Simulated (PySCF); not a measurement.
**RhBr (triplet) under other conditions**

One physical setting of the base script is moved in each run, with the edits that it forces.

Method: method and basis as typed in the scripts; program: PySCF 2.14.0.

2 further runs of the same task are left out: 2 that didn't finish.

**1. Where the work starts**

RhBr (triplet): 2 atoms, charge 0, spin multiplicity 3.

Bond lengths: Rh1–Br2 2.175 Å.

**2. The run that the others are compared with**

input.py reads:

```python
from pyscf import gto, scf

mol = gto.M(
    atom='Rh 0 0 0; Br 0 0 2.175',
    basis='ano-rcc-vdzp',
    charge=0,
    spin=2,
    verbose=4,
)
mf = scf.UHF(mol)
mf = mf.sfx2c1e()
mf.level_shift = 0.3
mf = mf.newton()
mf.kernel()
mf.stability(internal=True, external=True)
mf.dip_moment()
print('orbital energies (hartree):', [e[max(0, n-3):n+3].round(4) for e, n in zip(mf.mo_energy, mol.nelec)])
```

Command:

```bash
$ python input.py
```

Log:

```text
PySCF version 2.14.0

[INPUT] verbose = 4
[INPUT] num. atoms = 2
[INPUT] num. electrons = 80
[INPUT] charge = 0
[INPUT] spin (= nelec alpha-beta = 2S) = 2
[INPUT] symmetry False subgroup None
[INPUT] Mole.unit = angstrom
[INPUT] Symbol           X                Y                Z      unit          X                Y                Z       unit  Magmom
[INPUT]  1 Rh     0.000000000000   0.000000000000   0.000000000000 AA    0.000000000000   0.000000000000   0.000000000000 Bohr   0.0
[INPUT]  2 Br     0.000000000000   0.000000000000   2.175000000000 AA    0.000000000000   0.000000000000   4.110154320929 Bohr   0.0

nuclear repulsion = 383.197290666207
number of shells = 7
number of NR pGTOs = 308
number of NR cGTOs = 70
basis = ano-rcc-vdzp
ecp = {}

******** <class 'pyscf.soscf.newton_ah.SecondOrdersfX2C1eUHF'> ********
method = SecondOrdersfX2C1eUHF
initial guess = minao
damping factor = 0
level_shift factor = 0.3
DIIS = <class 'pyscf.scf.diis.CDIIS'>
diis_start_cycle = 1
diis_space = 8
diis_damp = 0
SCF conv_tol = 1e-09
SCF conv_tol_grad = None
SCF max_cycles = 50
direct_scf = True
direct_scf_tol = 1e-13
number electrons alpha = 41  beta = 39

******** <class 'pyscf.x2c.sfx2c1e.SpinFreeX2CHelper'> ********
approx = 1e
xuncontract = 1
******** <class 'pyscf.x2c.sfx2c1e.sfX2C1eUHF'> Newton solver flags ********
SCF tol = 1e-09
conv_tol_grad = None
max. SCF cycles = 50
direct_scf = True
direct_scf_tol = 1e-13
max_cycle_inner = 12
max_stepsize = 0.05
ah_start_tol = 1e+09
ah_level_shift = 0
ah_conv_tol = 1e-12
ah_lindep = 1e-14
ah_start_cycle = 1
ah_max_cycle = 40
ah_grad_trust_region = 2.5
kf_interval = 4
kf_trust_region = 5
canonicalization = True
Set conv_tol_grad to 3.16228e-05
[... the frontier-level lines of each cycle are left out ...]

Initial guess E= -7385.3248330828  |g|= 0.8691
macro= 0  E= -7385.58954477303  delta_E= -0.264712  |g|= 0.0553808  4 KF 21 JK
macro= 1  E= -7385.60491849542  delta_E= -0.0153737  |g|= 0.0510429  3 KF 20 JK
macro= 2  E= -7385.60794818794  delta_E= -0.00302969  |g|= 9.49463e-05  4 KF 17 JK
macro= 3  E= -7385.60794818794  delta_E= -3.63798e-12  |g|= 1.03395e-05  1 KF 2 JK
Canonicalize SCF orbitals
macro X = 4  E=-7385.60794818794  |g|= 1.03395e-05  total 13 KF 65 JK
converged SCF energy = -7385.60794818794  <S^2> = 2.0087821  2S+1 = 3.005849
uhf_internal: lowest eigs of H = [-5.61204758e-03  2.56504153e-05  3.89248003e-03]
<class 'pyscf.soscf.newton_ah.SecondOrdersfX2C1eUHF'> wavefunction has an internal instability
uhf_real2complex: lowest eigs of H = [0.00689404 0.0101207  0.01176901]
<class 'pyscf.soscf.newton_ah.SecondOrdersfX2C1eUHF'> wavefunction is stable in the real -> complex stability analysis
uhf_external: lowest eigs of H = [3.46097738e-06 1.93222641e-02 2.86347966e-02]
<class 'pyscf.soscf.newton_ah.SecondOrdersfX2C1eUHF'> wavefunction is stable in the UHF/UKS -> GHF/GKS stability analysis
Dipole moment(X, Y, Z, Debye): -0.00000,  0.00000, -5.67877
orbital energies (hartree): [array([-0.3675, -0.3628, -0.3579, -0.0023,  0.1466,  0.1556]), array([-0.3911, -0.359 , -0.3483,  0.0074,  0.1146,  0.1228])]
```

Run time: 31 s. Hardware: 1 thread, shared host.

It gives: E(SCF) = -7385.607948 Eh, 4 macro-iterations, ⟨S²⟩ = 2.009, μ = 5.68 D, internal unstable; real -> complex stable; UHF/UKS -> GHF/GKS stable.

The bond length is a typed value, not an optimised one. No search for the lowest state was made; open d or f shells can end in a higher solution. A lower solution of the same kind exists, so this energy is an upper bound. The triplet is typed in the script; nothing here shows that it is the ground state.

**3. Septet**

Run 1 changes spin (2S): 2 → 6.

input.py: that of step 2 with these lines changed.

```diff
@@ -6,3 +6,3 @@
     charge=0,
-    spin=2,
+    spin=6,
     verbose=4,
```

Command:

```bash
$ python input.py
```

Log:

```text
[... 6 set-up lines left out, the same as in an earlier log ...]
[INPUT] spin (= nelec alpha-beta = 2S) = 6
[... 27 set-up lines left out, the same as in an earlier log ...]
number electrons alpha = 43  beta = 37
[... 24 set-up lines left out, the same as in an earlier log ...]
[... the frontier-level lines of each cycle are left out ...]
[... 1 set-up line left out, the same as in an earlier log ...]
[... 1 set-up line left out, the same as in an earlier log ...]
[... 1 set-up line left out, the same as in an earlier log ...]
Initial guess E= -7384.45884113944  |g|= 1.51026
macro= 0  E= -7385.25927000445  delta_E= -0.800429  |g|= 0.373372  3 KF 16 JK
macro= 1  E= -7385.33277636351  delta_E= -0.0735064  |g|= 0.208508  3 KF 18 JK
macro= 2  E= -7385.34499073817  delta_E= -0.0122144  |g|= 0.0154751  3 KF 16 JK
macro= 3  E= -7385.35451385311  delta_E= -0.00952311  |g|= 0.0296081  4 KF 24 JK
macro= 4  E= -7385.35542072042  delta_E= -0.000906867  |g|= 0.0138502  3 KF 15 JK
macro= 5  E= -7385.35591569436  delta_E= -0.000494974  |g|= 0.00755349  2 KF 8 JK
macro= 6  E= -7385.35610369606  delta_E= -0.000188002  |g|= 0.000164561  3 KF 15 JK
macro= 7  E= -7385.35610369905  delta_E= -2.98951e-09  |g|= 2.29724e-05  1 KF 6 JK
macro= 8  E= -7385.35610369905  delta_E= 9.09495e-13  |g|= 1.14607e-05  1 KF 2 JK
Canonicalize SCF orbitals
macro X = 9  E=-7385.35610369905  |g|= 1.14607e-05  total 24 KF 130 JK
converged SCF energy = -7385.35610369905  <S^2> = 12.017101  2S+1 = 7.0048844
uhf_internal: lowest eigs of H = [5.36663177e-05 2.73107812e-02 3.81274641e-02]
<class 'pyscf.soscf.newton_ah.SecondOrdersfX2C1eUHF'> wavefunction is stable in the internal stability analysis
uhf_real2complex: lowest eigs of H = [0.01275232 0.01488069 0.02941052]
<class 'pyscf.soscf.newton_ah.SecondOrdersfX2C1eUHF'> wavefunction is stable in the real -> complex stability analysis
uhf_external: lowest eigs of H = [-0.17398101 -0.16901322 -0.15243158]
<class 'pyscf.soscf.newton_ah.SecondOrdersfX2C1eUHF'> wavefunction has an UHF/UKS -> GHF/GKS instability
Dipole moment(X, Y, Z, Debye):  0.00000,  0.00000,  0.89654
orbital energies (hartree): [array([-0.4785, -0.3371, -0.1875,  0.0602,  0.1226,  0.2074]), array([-0.536 , -0.4666, -0.4586, -0.0498, -0.0463, -0.0434])]
```

Wall time 33 s (1 thread, shared host).

Outcome: E(SCF) = -7385.356104 Eh (+6.8530 eV from the base), 9 macro-iterations, ⟨S²⟩ = 12.017, μ = 0.90 D (reversed against the base), internal stable; real -> complex stable; UHF/UKS -> GHF/GKS unstable.

This is not the lowest spin state: the same input with spin=2 ends 6.85 eV lower.

**4. Bond 2.436 Å**

Run 2 changes bond length: 2.175 Å → 2.436 Å.

input.py: that of step 2 with these lines changed.

```diff
@@ -3,3 +3,3 @@
 mol = gto.M(
-    atom='Rh 0 0 0; Br 0 0 2.175',
+    atom='Rh 0 0 0; Br 0 0 2.436',
     basis='ano-rcc-vdzp',
```

Command:

```bash
$ python input.py
```

Log:

```text
[... 11 set-up lines left out, the same as in an earlier log ...]
[INPUT]  2 Br     0.000000000000   0.000000000000   2.436000000000 AA    0.000000000000   0.000000000000   4.603372839440 Bohr   0.0
[... 1 set-up line left out, the same as in an earlier log ...]
nuclear repulsion = 342.140438094828
[... 44 set-up lines left out, the same as in an earlier log ...]
[... the frontier-level lines of each cycle are left out ...]
[... 1 set-up line left out, the same as in an earlier log ...]
[... 1 set-up line left out, the same as in an earlier log ...]
[... 1 set-up line left out, the same as in an earlier log ...]
Initial guess E= -7385.3399853421  |g|= 0.878718
macro= 0  E= -7385.61477474114  delta_E= -0.274789  |g|= 0.0921591  4 KF 20 JK
macro= 1  E= -7385.63352085156  delta_E= -0.0187461  |g|= 0.0629871  3 KF 20 JK
macro= 2  E= -7385.63692461552  delta_E= -0.00340376  |g|= 3.45304e-05  5 KF 21 JK
macro= 3  E= -7385.63692461553  delta_E= -1.00044e-11  |g|= 4.15577e-06  1 KF 2 JK
Canonicalize SCF orbitals
macro X = 4  E=-7385.63692461553  |g|= 4.15577e-06  total 14 KF 68 JK
converged SCF energy = -7385.63692461553  <S^2> = 2.0073916  2S+1 = 3.0049237
uhf_internal: lowest eigs of H = [-7.03846932e-03  6.08831206e-05  4.71804565e-03]
<class 'pyscf.soscf.newton_ah.SecondOrdersfX2C1eUHF'> wavefunction has an internal instability
uhf_real2complex: lowest eigs of H = [0.00643387 0.00944844 0.01324346]
<class 'pyscf.soscf.newton_ah.SecondOrdersfX2C1eUHF'> wavefunction is stable in the real -> complex stability analysis
uhf_external: lowest eigs of H = [1.12502546e-05 1.99534668e-02 2.90686482e-02]
<class 'pyscf.soscf.newton_ah.SecondOrdersfX2C1eUHF'> wavefunction is stable in the UHF/UKS -> GHF/GKS stability analysis
Dipole moment(X, Y, Z, Debye): -0.00000,  0.00000, -6.93041
orbital energies (hartree): [array([-0.3676, -0.3589, -0.3543, -0.0166,  0.1358,  0.1429]), array([-0.3677, -0.3664, -0.3505, -0.0045,  0.1159,  0.1193])]
```

It took 32 s on 1 thread, shared host.

Result: E(SCF) = -7385.636925 Eh (-0.7885 eV from the base), 4 macro-iterations, ⟨S²⟩ = 2.007, μ = 6.93 D, internal unstable; real -> complex stable; UHF/UKS -> GHF/GKS stable.

**5. All runs together**

```csv
run,E(SCF) (hartree),from base (eV),cycles,"gap, α spin (eV)",SCF dipole (D),after the SCF
base,-7385.607948,0,4 macro,9.68,5.68,unstable: internal
septet,-7385.356104,+6.8530,9 macro,6.74,0.90,unstable: UHF/UKS -> GHF/GKS
bond 2.436 Å,-7385.636925,-0.7885,4 macro,9.19,6.93,unstable: internal
```

What this shows: Of the runs whose energies can be compared, “septet” moves the SCF energy most (+6.853 eV). The septet solution found lies 6.85 eV above the base triplet at this geometry and level.
